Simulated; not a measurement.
**ZnGa: one candidate structure**

Aim: relax ZnGa from this start, CuAu (L1_0) type (P4/mmm, No. 123), and see where it ends.

Computed with an electronic-structure code (DFT PBE, scalar-relativistic, plane waves, PAW, unless a step's input says otherwise).

## (1) The structure to begin with

It takes space group P4/mmm (No. 123, tetragonal). The conventional cell has a = 2.935 Å, b = 2.935 Å, c = 3.846 Å, α = 90.00°, β = 90.00°, γ = 90.00°. Around Zn (site symmetry 4/mmm) lie 8 Ga at 2.83 Å and 4 Zn at 2.93 Å. Ga (site symmetry 4/mmm) is surrounded by 8 Zn at 2.83 Å and 4 Ga at 2.93 Å.

As a file:

```
Zn Ga
1.0
     2.93457    0.00000    0.00000
     0.00000    2.93457    0.00000
     0.00000    0.00000    3.84638
Zn Ga
1 1
Cartesian
  1.4673 1.4673 1.9232
  0.0000 0.0000 0.0000
```

## (2) A first look at the start

Contents of input.yaml:

```yaml
crystal:
  lattice:
    - [2.9345677263, 0.0, 0.0]
    - [0.0, 2.9345677263, 0.0]
    - [0.0, 0.0, 3.8463798413]
  atoms:
    - { symbol: Zn, position: [0.5, 0.5, 0.5] }
    - { symbol: Ga, position: [0.0, 0.0, 0.0] }
basis:
  ecutwfc: 420
kpoints:
  mp_grid: { grid: [6, 6, 6] }
hamiltonian:
  xc: pbe
scf:
  occupations: { method: gaussian, width: 0.1 }
  lower_state_search: "off"
output:
  forces: true
  stress: true
  eigenvalues: true
```

Command:

```
$ dft run input.yaml --threads 1 --pin off --max-ram 2560MiB --backend cpu --events-out ev --progress --plain --runs-dir out
```

Output, cut to the lines that bear on the results:

```text
Warning: RAYON_NUM_THREADS=1 ignored (pool sized by the plan → 1); use --threads N
[...]
Pseudopotentials: kind: paw
Pseudopotential: Zn, paw, valence charge 12, recommended cutoff 420 eV (normal), Zn.paw
Pseudopotential: Ga, paw, valence charge 13, recommended cutoff 420 eV (normal), Ga.paw
Functional definition: PBE
[...]
Crystal: 2 atoms, lattice volume = 33.124 Å³
Basis set: ecut = 420 eV, 633 PW (Γ), exchange–correlation on 40×40×54 points (8 copies of the dense FFT grid, shifted against one another)
Bands: 17, of which v1, the nominal top of the filled ones, is band 13 counted from 1 (12 counted from 0)
Symmetry: 16 space group operations
Space group: P4/mmm (ITA 123), of the structure as read, at distance tolerance 3.2e-5 Å
k-points: 40 of 216
[...]
SCF iter   1: F=—  HF=-7102.000186 eV  |F-HF|=—  |Δ(HF+E_count)|=         —  Δρ=1.97e-3  dr2=8.97e-4  ethr=1.77e-3  ⟨swp⟩=5.2  Hψ=3341  notcnv=0
[...]
SCF iter   6: F=-7101.999796 eV  HF=-7101.999796 eV  |F-HF|=9.52e-9  |Δ(HF+E_count)|=   3.83e-7  Δρ=7.69e-6  dr2=8.60e-9  ethr=4.00e-10  ⟨swp⟩=4.3  Hψ=3013  notcnv=0
[...]
SCF converged after 6 iterations
Free energy (F): -7101.999796 eV
[...]
E sigma→0 (E₀):  -7101.998771 eV
Entropy (-TS):   -0.002051 eV (-1.025 meV/atom)
Fermi energy:    10.550744 eV
[...]
--- Forces (eV/Å), atoms counted from 1 ---
  atom   1  Zn     0.00000000     0.00000000     0.00000000
  atom   2  Ga    -0.00000000    -0.00000000     0.00000000
[...]
--- Stress (GPa, compression-positive) ---
        1.185173       0.000000       0.000000
        0.000000       1.185173       0.000000
        0.000000       0.000000       2.767077
  P = ⅓ Tr σ = 1.7125 GPa (17.125 kbar)
--- Band table (eV; the first three rows and the last of 40) ---
  k-point 0: bands = ["-4.3835", "-4.2872", "-4.1411", "-4.1411", "-4.0936", "-0.3150", "3.0361", "3.1219", "3.5281", "3.5281", "3.6420", "9.5151", "11.6323", "16.2796", "16.2796", "19.9757", "20.3607"]
[...]
```

Run time: 1.1 s. Hardware: 1 thread of Arm Neoverse V2, shared host; peak memory 0.3 GiB.

Read-out: pressure 1.7 GPa, largest force 0.00 eV/Å, gap on this mesh none (metal). The gap decides the next run's mesh: 18×18×14 points.

## (3) Relaxing cell and atoms

input.yaml, as its differences from that of step 2:

```diff
@@ -11,3 +11,3 @@
 kpoints:
-  mp_grid: { grid: [6, 6, 6] }
+  mp_grid: { grid: [18, 18, 14] }
 hamiltonian:
@@ -16,3 +16,2 @@
   occupations: { method: gaussian, width: 0.1 }
-  lower_state_search: "off"
 output:
@@ -21 +20,6 @@
   eigenvalues: true
+relax:
+  adjacent_minimum: "off"
+  f_tol: 0.01
+  max_steps: 80
+  cell: { stress_tol: 0.05 }
```

Command:

```
$ dft run input.yaml --threads 1 --pin off --max-ram 2560MiB --backend cpu --events-out ev --progress --plain --runs-dir out
```

Output:

```text
Warning: RAYON_NUM_THREADS=1 ignored (pool sized by the plan → 1); use --threads N
Engine: dft, aarch64-unknown-linux-gnu
[... 4 set-up lines as earlier in the session ...]
  parameter kappa = 0.804
  parameter beta = 0.06672455060314922
  exchange = pbe_x(kappa = kappa, mu = beta*pi^2/3)
  correlation = pbe_c(beta = beta)
Crystal: 2 atoms, lattice volume = 33.124 Å³
Basis set: ecut = 420 eV, 633 PW (Γ), exchange–correlation on 40×40×54 points (8 copies of the dense FFT grid, shifted against one another)
Bands: 17, of which v1, the nominal top of the filled ones, is band 13 counted from 1 (12 counted from 0)
[... 2 set-up lines as earlier in the session ...]
k-points: 440 of 4536
Non-local potential: Zn, projectors of the file, l = 0: 2, l = 1: 2, l = 2: 3, l = 3: 1
Non-local potential: Ga, projectors of the file, l = 0: 2, l = 1: 2, l = 2: 3, l = 3: 1
PAW form: soft (Blöchl's): semilocal exchange-correlation on the pseudo side does not see the compensation charge
PAW one-centre angular grid: Zn, 590 points (default); XC on 64 Gauss nodes
PAW one-centre angular grid: Ga, 590 points (default); XC on 64 Gauss nodes
Initial density: superposition of atomic densities (neutral atoms: chi_scale 0, normalization atom), corrected by the library's trained network
Initial wavefunctions: pseudopotential atomic-orbital guess
Functional: x = pbe(κ = 0.804, μ = 0.2195149727645171), c = pbe(β = 0.06672455060314922)
SCF iter   1: F=—  HF=-7101.939765 eV  |F-HF|=—  |Δ(HF+E_count)|=         —  Δρ=2.26e-3  dr2=7.47e-4  ethr=1.77e-3  ⟨swp⟩=5.2  Hψ=37034  notcnv=0
preconditioner: auto → none  [metal: Δε(μ)=0.005 eV  Ē_g=15.522 eV  σ=0.100 eV  W_gap=0.03  n_scr=6 (ndim 8)  ℏωp=32.3 eV  f_vac=0.000  D(μ)=0.84/eV (n_scr^D=2)  sad-step TF]
SCF iter   2: F=—  HF=-7101.939482 eV  |F-HF|=—  |Δ(HF+E_count)|=   2.83e-4  Δρ=7.56e-4  dr2=1.74e-4  ethr=2.99e-6  ⟨swp⟩=2.0  Hψ=15638  notcnv=0
SCF iter   3: F=—  HF=-7101.939457 eV  |F-HF|=—  |Δ(HF+E_count)|=   2.52e-5  Δρ=5.57e-4  dr2=4.65e-5  ethr=6.95e-7  ⟨swp⟩=2.0  Hψ=12753  notcnv=0
SCF iter   4: F=—  HF=-7101.939452 eV  |F-HF|=—  |Δ(HF+E_count)|=   4.81e-6  Δρ=1.81e-4  dr2=6.12e-6  ethr=1.86e-7  ⟨swp⟩=2.5  Hψ=12205  notcnv=0
SCF iter   5: F=—  HF=-7101.939451 eV  |F-HF|=—  |Δ(HF+E_count)|=   1.06e-6  Δρ=4.80e-5  dr2=6.18e-7  ethr=2.45e-8  ⟨swp⟩=2.0  Hψ=10383  notcnv=0
SCF iter   6: F=—  HF=-7101.939451 eV  |F-HF|=—  |Δ(HF+E_count)|=   1.21e-7  Δρ=2.29e-5  dr2=7.19e-8  ethr=4.00e-10  ⟨swp⟩=4.3  Hψ=35382  notcnv=0
SCF iter   7: F=-7101.939451 eV  HF=-7101.939451 eV  |F-HF|=5.77e-8  |Δ(HF+E_count)|=   1.58e-8  Δρ=1.27e-5  dr2=3.38e-8  ethr=2.87e-10  ⟨swp⟩=4.0  Hψ=25333  notcnv=0
SCF 1 converged in 7 iterations: F = -7101.939451 eV  dr2 = 3.38e-8
relax step   1: F+E_penalty+E_count = -7101.93945077 eV  Δ(F+E_penalty+E_count) = +0.000e0 eV  max|allowed force component| = 1.893e-29 eV/Å  Δτ_max = 0.0000 Å  P = +1.603 GPa  Ω = 33.124 Å³  (7 SCF iters, dr2 threshold 1.00e-7 eV, accepted)
Crystal: 2 atoms, lattice volume = 33.867 Å³
Basis set: ecut = 420 eV, 657 PW (Γ), exchange–correlation on 40×40×54 points (8 copies of the dense FFT grid, shifted against one another)
Initial density: handed on by an earlier stage of this run
Initial wavefunctions: those handed on with the density
iter 1 solved again at ethr=2.48e-6 eV; its pass at ethr=3.10e-3 eV (dr2=6.20e-4 eV) is discarded
SCF iter   1: F=—  HF=-7101.952754 eV  |F-HF|=—  |Δ(HF+E_count)|=         —  Δρ=1.68e-3  dr2=6.65e-4  ethr=2.48e-6  ⟨swp⟩=1.9  Hψ=51207  notcnv=0
preconditioner: auto → none  [metal: Δε(μ)=0.012 eV  Ē_g=15.406 eV  σ=0.100 eV  W_gap=0.07  n_scr=6 (ndim 8)  ℏωp=31.9 eV  f_vac=0.000  D(μ)=0.76/eV (n_scr^D=2)]
SCF iter   2: F=—  HF=-7101.952634 eV  |F-HF|=—  |Δ(HF+E_count)|=   1.20e-4  Δρ=6.83e-4  dr2=8.42e-5  ethr=2.48e-6  ⟨swp⟩=2.0  Hψ=10587  notcnv=0
SCF iter   3: F=—  HF=-7101.952578 eV  |F-HF|=—  |Δ(HF+E_count)|=   5.58e-5  Δρ=3.70e-4  dr2=3.14e-5  ethr=3.37e-7  ⟨swp⟩=2.0  Hψ=10652  notcnv=0
SCF iter   4: F=—  HF=-7101.952574 eV  |F-HF|=—  |Δ(HF+E_count)|=   3.42e-6  Δρ=1.25e-4  dr2=3.83e-6  ethr=1.26e-7  ⟨swp⟩=2.7  Hψ=12214  notcnv=0
SCF iter   5: F=-7101.952574 eV  HF=-7101.952574 eV  |F-HF|=1.24e-7  |Δ(HF+E_count)|=   2.61e-7  Δρ=3.68e-5  dr2=1.88e-7  ethr=8.00e-10  ⟨swp⟩=3.3  Hψ=33778  notcnv=0
SCF 2 converged in 5 iterations: F = -7101.952574 eV  dr2 = 1.88e-7
relax step   2: F+E_penalty+E_count = -7101.95257435 eV  Δ(F+E_penalty+E_count) = -1.312e-2 eV  max|allowed force component| = 1.233e-31 eV/Å  Δτ_max = 0.0000 Å  P = -0.000 GPa  Ω = 33.867 Å³  energy of the carried Pulay correction = -3.927e-4 eV  (5 SCF iters, dr2 threshold 2.00e-7 eV, accepted)
Crystal: 2 atoms, lattice volume = 33.863 Å³
iter 1 solved again at ethr=2.95e-9 eV; its pass at ethr=3.10e-3 eV (dr2=7.38e-7 eV) is discarded
SCF iter   1: F=—  HF=-7101.952595 eV  |F-HF|=—  |Δ(HF+E_count)|=         —  Δρ=5.54e-5  dr2=5.96e-7  ethr=2.95e-9  ⟨swp⟩=3.1  Hψ=47529  notcnv=0
preconditioner: auto → none  [metal: Δε(μ)=0.010 eV  Ē_g=15.388 eV  σ=0.100 eV  W_gap=0.06  n_scr=6 (ndim 8)  ℏωp=31.9 eV  f_vac=0.000  D(μ)=0.77/eV (n_scr^D=2)]
SCF iter   2: F=—  HF=-7101.952588 eV  |F-HF|=—  |Δ(HF+E_count)|=   7.15e-6  Δρ=2.83e-5  dr2=1.15e-7  ethr=2.38e-9  ⟨swp⟩=1.7  Hψ=8743  notcnv=0
SCF iter   3: F=—  HF=-7101.952588 eV  |F-HF|=—  |Δ(HF+E_count)|=   9.20e-8  Δρ=1.10e-5  dr2=2.71e-8  ethr=4.59e-10  ⟨swp⟩=2.0  Hψ=10700  notcnv=0
SCF iter   4: F=-7101.952588 eV  HF=-7101.952588 eV  |F-HF|=7.44e-9  |Δ(HF+E_count)|=   3.05e-9  Δρ=4.14e-6  dr2=3.76e-9  ethr=4.50e-11  ⟨swp⟩=5.0  Hψ=29016  notcnv=0
SCF 3 converged in 4 iterations: F = -7101.952588 eV  dr2 = 3.76e-9
relax step   3: F+E_penalty+E_count = -7101.95258807 eV  Δ(F+E_penalty+E_count) = -1.372e-5 eV  max|allowed force component| = 8.086e-30 eV/Å  Δτ_max = 0.0000 Å  P = -0.001 GPa  Ω = 33.863 Å³  energy of the carried Pulay correction = -3.901e-4 eV  (4 SCF iters, dr2 threshold 1.13e-8 eV, accepted)
Initial wavefunctions: pseudopotential atomic-orbital guess (no wavefunctions were taken with the density)
iter 1 solved again at ethr=1.40e-7 eV; its pass at ethr=3.10e-3 eV (dr2=3.49e-5 eV) is discarded
SCF iter   1: F=—  HF=-7101.952650 eV  |F-HF|=—  |Δ(HF+E_count)|=         —  Δρ=4.93e-4  dr2=1.85e-6  ethr=1.40e-7  ⟨swp⟩=2.4  Hψ=54222  notcnv=0
SCF iter   2: F=—  HF=-7101.952905 eV  |F-HF|=—  |Δ(HF+E_count)|=   2.55e-4  Δρ=2.48e-4  dr2=6.18e-7  ethr=7.40e-9  ⟨swp⟩=2.3  Hψ=12986  notcnv=0
SCF iter   3: F=—  HF=-7101.952989 eV  |F-HF|=—  |Δ(HF+E_count)|=   8.46e-5  Δρ=4.79e-5  dr2=3.24e-7  ethr=2.47e-9  ⟨swp⟩=2.0  Hψ=10900  notcnv=0
SCF iter   4: F=—  HF=-7101.952990 eV  |F-HF|=—  |Δ(HF+E_count)|=   9.19e-7  Δρ=7.89e-6  dr2=2.30e-9  ethr=1.30e-9  ⟨swp⟩=2.1  Hψ=10906  notcnv=0
SCF iter   5: F=—  HF=-7101.952990 eV  |F-HF|=—  |Δ(HF+E_count)|=   6.62e-8  Δρ=2.73e-6  dr2=2.78e-10  ethr=9.19e-12  ⟨swp⟩=2.0  Hψ=12964  notcnv=0
SCF iter   6: F=-7101.952990 eV  HF=-7101.952990 eV  |F-HF|=2.81e-10  |Δ(HF+E_count)|=   8.84e-9  Δρ=5.22e-7  dr2=1.66e-11  ethr=1.00e-12  ⟨swp⟩=3.8  Hψ=36112  notcnv=0
SCF 4 converged in 6 iterations: F = -7101.952990 eV  dr2 = 1.66e-11
relax step   4: F+E_penalty+E_count = -7101.95299007 eV  Δ(F+E_penalty+E_count) = -4.020e-4 eV  max|allowed force component| = 6.508e-30 eV/Å  Δτ_max = 0.0000 Å  P = +0.001 GPa  Ω = 33.863 Å³  stress off target by 2.71e-2 GPa  SCF on the basis re-selected at this cell (its energy is not comparable with the rows above)  (6 SCF iters)
basis re-selected at this cell: Δ(F+E_penalty+E_count) = -4.020e-4 eV, ΔP = +0.002 GPa vs the last step (what re-selecting the basis moved, of the pressure what is left beyond the Pulay correction that the steps carried, after the strain that the cell walked since its last selection, with what the two solves' SCF thresholds leave and, on support functions, any second-order correction that the steps lacked; it is no measure of the basis error at this ecutwfc). This SCF's stress stands 2.71e-2 GPa from its target on what of the cell is left free (relax.cell.stress_tol is 5.00e-2 GPa) and its largest allowed force component is 6.51e-30 eV/Å (relax.f_tol is 1.00e-2 eV/Å): within both
SCF converged after 6 iterations
Free energy (F): -7101.952990 eV
Harris-Foulkes:  -7101.952990 eV  (|F-HF|=2.81e-10)
Internal energy: -7101.949150 eV  (E = F + TS)
E sigma→0 (E₀):  -7101.951070 eV
Entropy (-TS):   -0.003840 eV (-1.920 meV/atom)
Fermi energy:    10.412824 eV
--- Per-component energies (eV) ---
  E_band       = 16.136750
  E_kinetic    = 245.625015
  E_local      = -3307.545977  (includes V_loc(G=0)·N_el)
  E_nonlocal   = 1034.242451
  E_hartree    = 1477.108666
  E_xc         = -206.716213
  E_vxc        = -110.282183  (∫ρ·V_xc dr)
  E_paw        = -3811.916184  (= ΣΔE_a)
  E_vpaw       = -800.119455  (= ΣTr[D̂ρ^β])
  E_aug_tail   = -0.000522  (compensation charges beyond the density's cutoff)
  E_ewald      = -2532.746386
  E_smearing   = -0.003840  (= −TS)
  E_closure    = -0.000000  (closes the sum)
  Σ components = -7101.952990   (vs F -7101.952990, Δ=0.00e0)
--- Forces (eV/Å), atoms counted from 1 ---
  atom   1  Zn     0.00000000     0.00000000     0.00000000
  atom   2  Ga    -0.00000000    -0.00000000     0.00000000
  max |Σ_I F_I| component: 1.24e-29 eV/Å
--- Stress (GPa, compression-positive) ---
       -0.011892       0.000000       0.000000
        0.000000      -0.011892       0.000000
        0.000000       0.000000       0.027056
  P = ⅓ Tr σ = 0.0011 GPa (0.011 kbar)
--- Band table (eV; the first three rows and the last of 440) ---
  k-point 0: bands = ["-4.6819", "-4.5774", "-4.4287", "-4.4287", "-4.3797", "-0.4651", "2.7363", "2.8284", "3.2451", "3.2451", "3.3615", "8.8294", "10.6220", "16.3406", "16.3406", "19.9252", "20.4186"]
  k-point 1: bands = ["-4.6817", "-4.5760", "-4.4288", "-4.4288", "-4.3797", "-0.4164", "2.7363", "2.8271", "3.2430", "3.2430", "3.3615", "8.1296", "11.4142", "16.3982", "16.3982", "19.9591", "20.4540"]
  k-point 2: bands = ["-4.6811", "-4.5724", "-4.4291", "-4.4291", "-4.3796", "-0.2710", "2.7364", "2.8220", "3.2370", "3.2370", "3.3613", "7.0213", "12.7992", "16.5693", "16.5693", "20.0596", "20.5606"]
  k-point 439: bands = ["-4.6177", "-4.5441", "-4.5441", "-4.3902", "-4.2816", "2.6731", "2.8232", "2.8232", "3.2815", "3.5405", "9.3536", "10.7229", "10.7229", "11.7850", "11.7850", "12.4035", "12.7728"]
--- Relaxed structure (3 steps of the walk, 3 accepted, 1 SCFs on fresh bases) ---
  F+E_penalty+E_count = -7101.95299007 eV   max|allowed force component| = 6.508e-30 eV/Å   (the final SCF, on the basis selected at the relaxed cell)
  cell:  # Å, volume = 33.8628 Å³
    - [2.917459394598874, 1.0998948249367197e-35, 0.0]
    - [1.0998948249367197e-35, 2.917459394598874, 0.0]
    - [0.0, 0.0, 3.9784379772432956]
  atoms:
    - { symbol: Zn, position: [0.5, 0.5, 0.4999999999999999] }
    - { symbol: Ga, position: [-3.281454244737285e-35, 3.29427242538079e-35, 0.0] }
```

Run time: 43 s. Hardware: 1 thread of Arm Neoverse V2, shared host; peak memory 0.51 GiB.

Step by step:

```
step  energy from step 1 (eV/cell)  largest force component (eV/Å)  pressure (GPa)  volume (Å³)
   1                        0.0000                          0.0000            1.60        33.12
   2                       -0.0131                          0.0000            0.00        33.87
   3                       -0.0131                          0.0000            0.00        33.86
   4                       -0.0135                          0.0000            0.00        33.86
```

Step 1 is the start. Step 4 repeats the geometry before it on a plane-wave basis chosen anew for that cell, so its energy need not be comparable with the rows above.

|  | before | after | change |
| --- | --- | --- | --- |
| a (Å) | 2.935 | 2.917 | -0.6 % |
| b (Å) | 2.935 | 2.917 | -0.6 % |
| c (Å) | 3.846 | 3.978 | +3.4 % |
| volume (Å³/atom) | 16.56 | 16.93 | +2.2 % |
| shortest distance (Å) | 2.829 | 2.866 | +1.3 % |
| space group (0.01 Å) | P4/mmm | P4/mmm | same |

The run keeps the 16 symmetry operations of the start, so it could not have lowered the symmetry.

## (4) Changed: dispersion d3bjatm

input.yaml, as its differences from that of step 3:

```diff
@@ -14,2 +14,3 @@
   xc: pbe
+  dispersion: d3bjatm
 scf:
@@ -18,4 +19,4 @@
   forces: true
+  eigenvalues: true
   stress: true
-  eigenvalues: true
 relax:
```

Command:

```
$ dft run input.yaml --threads 1 --pin off --max-ram 2560MiB --backend cpu --events-out ev --progress --plain --runs-dir out
```

Output, cut to the lines that bear on the results:

```text
Warning: RAYON_NUM_THREADS=1 ignored (pool sized by the plan → 1); use --threads N
[...]
[... 4 set-up lines as earlier in the session ...]
[...]
Crystal: 2 atoms, lattice volume = 33.124 Å³
Basis set: ecut = 420 eV, 633 PW (Γ), exchange–correlation on 40×40×54 points (8 copies of the dense FFT grid, shifted against one another)
Bands: 17, of which v1, the nominal top of the filled ones, is band 13 counted from 1 (12 counted from 0)
[... 2 set-up lines as earlier in the session ...]
k-points: 440 of 4536
[...]
SCF iter   1: F=—  HF=-7102.597097 eV  |F-HF|=—  |Δ(HF+E_count)|=         —  Δρ=2.26e-3  dr2=7.47e-4  ethr=1.77e-3  ⟨swp⟩=5.2  Hψ=37034  notcnv=0
[...]
--- Stress (GPa, compression-positive) ---
       -0.001024      -0.000000       0.000000
       -0.000000      -0.001024       0.000000
        0.000000       0.000000       0.012590
  P = ⅓ Tr σ = 0.0035 GPa (0.035 kbar)
--- Band table (eV; the first three rows and the last of 440) ---
  k-point 0: bands = ["-4.0060", "-3.8866", "-3.7071", "-3.7071", "-3.6478", "-0.1189", "3.3438", "3.4430", "3.9265", "3.9265", "4.0577", "9.2929", "11.3245", "17.4818", "17.4818", "21.0656", "21.8336"]
[...]
--- Relaxed structure (5 steps of the walk, 5 accepted, 1 SCFs on fresh bases) ---
  F+E_penalty+E_count = -7102.61352913 eV   max|allowed force component| = 2.879e-29 eV/Å   (the final SCF, on the basis selected at the relaxed cell)
  cell:  # Å, volume = 32.1266 Å³
    - [2.852647574238684, -1.8698212023924236e-34, 0.0]
    - [-1.8698212023924236e-34, 2.852647574238684, 0.0]
    - [0.0, 0.0, 3.947920697871929]
  atoms:
    - { symbol: Zn, position: [0.49999999999999994, 0.49999999999999994, 0.5] }
    - { symbol: Ga, position: [2.2188270693907187e-34, 8.203635611843213e-36, 0.0] }
```

Wall time 64 s (1 thread of Arm Neoverse V2, shared host); peak memory 0.51 GiB.

```csv
run,ending,energy change,pressure (GPa),gap (eV),force (eV/Å),cycles,time
step 3,converged,0,0.0,0.00,0.00,-,43 s
variant,converged,-330.3 meV/atom (offset of the dispersion model),0.0,0.00,0.00,-,64 s
```

Changing the dispersion term moves the energy by -330.3 meV/atom, and the final volume goes from 33.86 to 32.13 Å³. The dispersion term adds attraction between atoms. Cost: 64 s against 43 s.

## (5) Results

Formation energies count from the elements, computed with the same settings in runs not shown here.

```
                          quantity                                                                      value
                              cell  a = 2.917 Å, b = 2.917 Å, c = 3.978 Å, α = 90.00°, β = 90.00°, γ = 90.00°
                       space group                                                           P4/mmm (No. 123)
                            volume                                                              16.93 Å³/atom
                   gap on the mesh                                                               none (metal)
formation energy from the elements                                                             +0.050 eV/atom
```

The space group stayed P4/mmm, and from the first guess the volume went from 16.56 to 16.93 Å³/atom. The formation energy of +0.05 eV/atom is positive, so the elements lie lower than this structure; another structure of the compound can lie lower.
